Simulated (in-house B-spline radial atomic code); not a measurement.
**Ba²⁵⁺: excited configurations**

Wanted: excitation energies of Ba²⁵⁺ as differences of total energies (ΔSCF).

Method: Dirac-Hartree-Fock, average of configuration, Fermi nucleus, basis-set limit. Code: in-house B-spline radial atomic code version 1.

## (1) Starting point

- element: barium (Z = 56)
- charge: +25
- electrons: 31
- configuration: [Ar] 3d10 4s2 4p1
- Hamiltonian: Dirac-Coulomb
- nucleus: Fermi, rms radius 4.838 fm

The outer shells:

[Ar] 3d10 4s2 4p1
```
[Ar] core
3d [↑↓][↑↓][↑↓][↑↓][↑↓]
4s [↑↓]
4p [↑ ][  ][  ]
```

The boxes draw the filling by Hund's rule, which heavy ions in jj coupling don't follow; these runs average over all states of the configuration.

Input settings:

```ini
Z = 56
electrons = 31.0
configuration = [Ar] 3d10 4s2 4p1
hamiltonian = dirac
method = hf
spin_polarised = False
nucleus = fermi
rms_radius = 4.8378
mass_number = 138
atomic_mass = 137.905247059
speed_of_light = 137.035999084
```

The reference is known from an earlier run: -7839.382195 hartree in all. Up to eight levels, counted from the top:

```
orbital  occupation  energy (eV)  <r> (bohr)
  3s1/2           2     -2063.81      0.2863
  3p1/2           2     -1909.77      0.2766
  3p3/2           4     -1831.28      0.2875
  3d3/2           4     -1570.26      0.2578
  3d5/2           6     -1553.55      0.2612
  4s1/2           2      -900.71      0.6029
  4p1/2    0.333333      -847.87      0.6072
  4p3/2    0.666667      -826.19      0.6234
```

## (2) [Ne] 3s2 3p5 3d10 4s2 4p1 8d1

Changes to the settings of step 1:

```diff
@@ -2,3 +2,3 @@
 electrons = 31.0
-configuration = [Ar] 3d10 4s2 4p1
+configuration = [Ne] 3s2 3p5 3d10 4s2 4p1 8d1
 hamiltonian = dirac
```

From the run's result record (rounded, not every field):

```text
{
  "status": "converged",
  "iterations": 9,
  "energy [hartree]": {"total": -7777.13605389, "kinetic": 8319.71162554, "nuclear": -17927.6287328, "coulomb": 1992.33383678, "exact_exchange": -161.552783455},
  "breit [hartree]": {"gaunt": 7.051658, "retardation": -0.7169498, "frequency_dependence": -0.07510329},
  "qed [hartree]": {"self_energy": 5.006986, "uehling": -0.7167449, "wichmann_kroll": 0.01806375},
  "recoil [hartree]": 0.02111075,
  "total_with_corrections [hartree]": -7766.54703351,
  "orbitals [hartree, bohr; first row names the columns]": [
    ["name", "occ", "eps", "<r>"],
    ["1s1/2", 2.0, -1416.9298, 0.025569],
    ["2s1/2", 2.0, -254.49633, 0.10887],
    ["2p1/2", 2.0, -241.17051, 0.091868],
    ["2p3/2", 4.0, -227.01684, 0.097792],
    ["3s1/2", 2.0, -77.964655, 0.28483],
    ["3p1/2", 1.6667, -72.558432, 0.27461],
    ["3p3/2", 3.3333, -69.639958, 0.28529],
    ["3d3/2", 4.0, -60.109605, 0.25527],
    ["3d5/2", 6.0, -59.486758, 0.25864],
    ["4s1/2", 2.0, -34.458904, 0.5941],
    ["4p1/2", 0.33333, -32.509025, 0.59727],
    ["4p3/2", 0.66667, -31.677804, 0.6131],
    ["8d3/2", 0.4, -5.8790295, 3.2075],
    ["8d5/2", 0.6, -5.8630456, 3.2166]
  ],
  "sum_r [bohr^k]": {"-1": 320.1418, "1": 10.404, "2": 14.28856},
  "energy_minus_base [hartree]": 62.2461415,
  "energy_minus_base_with_corrections [hartree]": 62.170127
}
```

It took 1.5 s on 1 thread, shared host.

energy_minus_base is the energy less that of the reference run.

## (3) Run with [Ar] 3d10 4s1 4p1 6f1

Changes to the settings of step 2:

```diff
@@ -2,3 +2,3 @@
 electrons = 31.0
-configuration = [Ne] 3s2 3p5 3d10 4s2 4p1 8d1
+configuration = [Ar] 3d10 4s1 4p1 6f1
 hamiltonian = dirac
```

Result record:

```text
{
  "status": "converged",
  "iterations": 8,
  "energy [hartree]": {"total": -7816.20607505, "kinetic": 8359.12128332, "nuclear": -18050.4421524, "coulomb": 2040.88270433, "exact_exchange": -165.767910325},
  "breit [hartree]": {"gaunt": 7.122341, "retardation": -0.7280181, "frequency_dependence": -0.07704071},
  "qed [hartree]": {"self_energy": 4.991369, "uehling": -0.7142377, "wichmann_kroll": 0.01800238},
  "recoil [hartree]": 0.02109485,
  "total_with_corrections [hartree]": -7805.57256399,
  "orbitals [hartree, bohr; first row names the columns]": [
    ["name", "occ", "eps", "<r>"],
    ["1s1/2", 2.0, -1414.6653, 0.025572],
    ["2s1/2", 2.0, -252.57183, 0.10895],
    ["2p1/2", 2.0, -239.23738, 0.091836],
    ["2p3/2", 4.0, -225.10262, 0.097755],
    ["3s1/2", 2.0, -76.794641, 0.28645],
    ["3p1/2", 2.0, -71.180888, 0.27627],
    ["3p3/2", 4.0, -68.289208, 0.2871],
    ["3d3/2", 4.0, -58.729342, 0.25729],
    ["3d5/2", 6.0, -58.112811, 0.26074],
    ["4s1/2", 1.0, -33.885642, 0.59868],
    ["4p1/2", 0.33333, -31.770595, 0.60318],
    ["4p3/2", 0.66667, -30.960089, 0.61933],
    ["6f5/2", 0.42857, -9.9190949, 1.7296],
    ["6f7/2", 0.57143, -9.9097496, 1.7317]
  ],
  "sum_r [bohr^k]": {"-1": 322.3348, "1": 8.654705, "2": 5.864877},
  "energy_minus_base [hartree]": 23.1761204,
  "energy_minus_base_with_corrections [hartree]": 23.1445965
}
```

It took 1.3 s on 1 thread, shared host.

## (4) Run with [Ar] 3d10 4s1 4p1 4d1

Changes to the settings of step 3:

```diff
@@ -2,3 +2,3 @@
 electrons = 31.0
-configuration = [Ar] 3d10 4s1 4p1 6f1
+configuration = [Ar] 3d10 4s1 4p1 4d1
 hamiltonian = dirac
```

Result record:

```text
{
  "status": "converged",
  "iterations": 8,
  "energy [hartree]": {"total": -7832.99493921, "kinetic": 8375.92009371, "nuclear": -18114.0386768, "coulomb": 2071.35385233, "exact_exchange": -166.230208435},
  "breit [hartree]": {"gaunt": 7.13179, "retardation": -0.7298172, "frequency_dependence": -0.0769988},
  "qed [hartree]": {"self_energy": 4.990625, "uehling": -0.7141375, "wichmann_kroll": 0.01799986},
  "recoil [hartree]": 0.02110136,
  "total_with_corrections [hartree]": -7822.35437643,
  "orbitals [hartree, bohr; first row names the columns]": [
    ["name", "occ", "eps", "<r>"],
    ["1s1/2", 2.0, -1413.5177, 0.025572],
    ["2s1/2", 2.0, -251.45786, 0.10897],
    ["2p1/2", 2.0, -238.11352, 0.091855],
    ["2p3/2", 4.0, -223.98294, 0.097776],
    ["3s1/2", 2.0, -75.834866, 0.28678],
    ["3p1/2", 2.0, -70.213809, 0.27666],
    ["3p3/2", 4.0, -67.330458, 0.28754],
    ["3d3/2", 4.0, -57.752437, 0.25776],
    ["3d5/2", 6.0, -57.138605, 0.26123],
    ["4s1/2", 1.0, -33.207281, 0.60219],
    ["4p1/2", 0.33333, -31.111494, 0.60722],
    ["4p3/2", 0.66667, -30.313929, 0.6236],
    ["4d3/2", 0.4, -26.810212, 0.62589],
    ["4d5/2", 0.6, -26.649412, 0.63034]
  ],
  "sum_r [bohr^k]": {"-1": 323.4705, "1": 7.568242, "2": 2.924254},
  "energy_minus_base [hartree]": 6.3872562,
  "energy_minus_base_with_corrections [hartree]": 6.36278404
}
```

Wall time 0.97 s (1 thread, shared host).

## (5) Configuration [Ne] 3s2 3p5 3d10 4s2 4p1 7p1

Changes to the settings of step 4:

```diff
@@ -2,3 +2,3 @@
 electrons = 31.0
-configuration = [Ar] 3d10 4s1 4p1 4d1
+configuration = [Ne] 3s2 3p5 3d10 4s2 4p1 7p1
 hamiltonian = dirac
```

Result record:

```text
{
  "status": "converged",
  "iterations": 12,
  "energy [hartree]": {"total": -7779.61887155, "kinetic": 8322.32805954, "nuclear": -17936.9700754, "coulomb": 1996.59889937, "exact_exchange": -161.575755095},
  "breit [hartree]": {"gaunt": 7.054316, "retardation": -0.7173835, "frequency_dependence": -0.07517513},
  "qed [hartree]": {"self_energy": 5.007102, "uehling": -0.7167428, "wichmann_kroll": 0.01806374},
  "recoil [hartree]": 0.02111674,
  "total_with_corrections [hartree]": -7769.02757511,
  "orbitals [hartree, bohr; first row names the columns]": [
    ["name", "occ", "eps", "<r>"],
    ["1s1/2", 2.0, -1416.7682, 0.025569],
    ["2s1/2", 2.0, -254.35047, 0.10887],
    ["2p1/2", 2.0, -241.02311, 0.091869],
    ["2p3/2", 4.0, -226.87017, 0.097793],
    ["3s1/2", 2.0, -77.82616, 0.28484],
    ["3p1/2", 1.6667, -72.420385, 0.27462],
    ["3p3/2", 3.3333, -69.502169, 0.2853],
    ["3d3/2", 4.0, -59.969592, 0.25529],
    ["3d5/2", 6.0, -59.34684, 0.25866],
    ["4s1/2", 2.0, -34.330886, 0.5942],
    ["4p1/2", 0.33333, -32.27019, 0.59932],
    ["4p3/2", 0.66667, -31.436029, 0.61539],
    ["7p1/2", 0.33333, -8.5406684, 2.2826],
    ["7p3/2", 0.66667, -8.4337473, 2.3132]
  ],
  "sum_r [bohr^k]": {"-1": 320.3086, "1": 9.49673, "2": 8.657379},
  "energy_minus_base [hartree]": 59.7633238,
  "energy_minus_base_with_corrections [hartree]": 59.6895854
}
```

It took 1.6 s on 1 thread, shared host.

## (6) [Ar] 3d10 4s2 6g1

Changes to the settings of step 5:

```diff
@@ -2,3 +2,3 @@
 electrons = 31.0
-configuration = [Ne] 3s2 3p5 3d10 4s2 4p1 7p1
+configuration = [Ar] 3d10 4s2 6g1
 hamiltonian = dirac
```

Result record:

```text
{
  "status": "converged",
  "iterations": 9,
  "energy [hartree]": {"total": -7818.25500729, "kinetic": 8362.70480514, "nuclear": -18056.20111, "coulomb": 2042.32485465, "exact_exchange": -167.083557103},
  "breit [hartree]": {"gaunt": 7.115429, "retardation": -0.7254778, "frequency_dependence": -0.07633898},
  "qed [hartree]": {"self_energy": 5.007147, "uehling": -0.7164573, "wichmann_kroll": 0.01805723},
  "recoil [hartree]": 0.02116518,
  "total_with_corrections [hartree]": -7807.61148298,
  "orbitals [hartree, bohr; first row names the columns]": [
    ["name", "occ", "eps", "<r>"],
    ["1s1/2", 2.0, -1414.6993, 0.025571],
    ["2s1/2", 2.0, -252.6125, 0.10893],
    ["2p1/2", 2.0, -239.2522, 0.091836],
    ["2p3/2", 4.0, -225.1166, 0.097755],
    ["3s1/2", 2.0, -76.826204, 0.28594],
    ["3p1/2", 2.0, -71.164261, 0.27624],
    ["3p3/2", 4.0, -68.271195, 0.28708],
    ["3d3/2", 4.0, -58.719881, 0.25721],
    ["3d5/2", 6.0, -58.103054, 0.26066],
    ["4s1/2", 2.0, -33.682657, 0.59938],
    ["6g7/2", 0.44444, -9.4920508, 1.6628],
    ["6g9/2", 0.55556, -9.4890987, 1.6636]
  ],
  "sum_r [bohr^k]": {"-1": 322.4377, "1": 8.571147, "2": 5.556404},
  "energy_minus_base [hartree]": 21.1271881,
  "energy_minus_base_with_corrections [hartree]": 21.1056775
}
```

Run time: 1.2 s. Hardware: 1 thread, shared host.

## (7) All configurations in order

| net move | configuration | energy above the reference (eV) | with Breit, QED, recoil (eV) | largest <r> (bohr) |
| --- | --- | --- | --- | --- |
| 4s → 4d | [Ar] 3d10 4s1 4p1 4d1 | 173.81 | 173.14 | 0.630 |
| 4p → 6g | [Ar] 3d10 4s2 6g1 | 574.90 | 574.31 | 1.66 |
| 4s → 6f | [Ar] 3d10 4s1 4p1 6f1 | 630.65 | 629.80 | 1.73 |
| 3p → 7p | [Ne] 3s2 3p5 3d10 4s2 4p1 7p1 | 1626.24 | 1624.24 | 2.31 |
| 3p → 8d | [Ne] 3s2 3p5 3d10 4s2 4p1 8d1 | 1693.80 | 1691.74 | 3.22 |

Quantum defects of the promoted electron, δ = n − ζ/√(−2ε) with ζ = 26 and ε its orbital energy in hartree:

| promotion | δ |
| --- | --- |
| 4p → 6g | 0.032 |
| 4s → 6f | 0.161 |
| 3p → 7p | 0.683 |
| 3p → 8d | 0.411 |

**Reading.** At the bottom stands 4s → 4d (173.81 eV), at the top 3p → 8d (1693.80 eV). 2 of them lie more than 2 % above the ionisation threshold that Koopmans' theorem gives (826.19 eV), where such states can decay by emitting an electron. Two partly filled shells share a symmetry and can mix in the average, which may lower the energy, for: 3p → 7p; 3p → 8d. These are averages over configurations, without correlation, not spectroscopic levels.
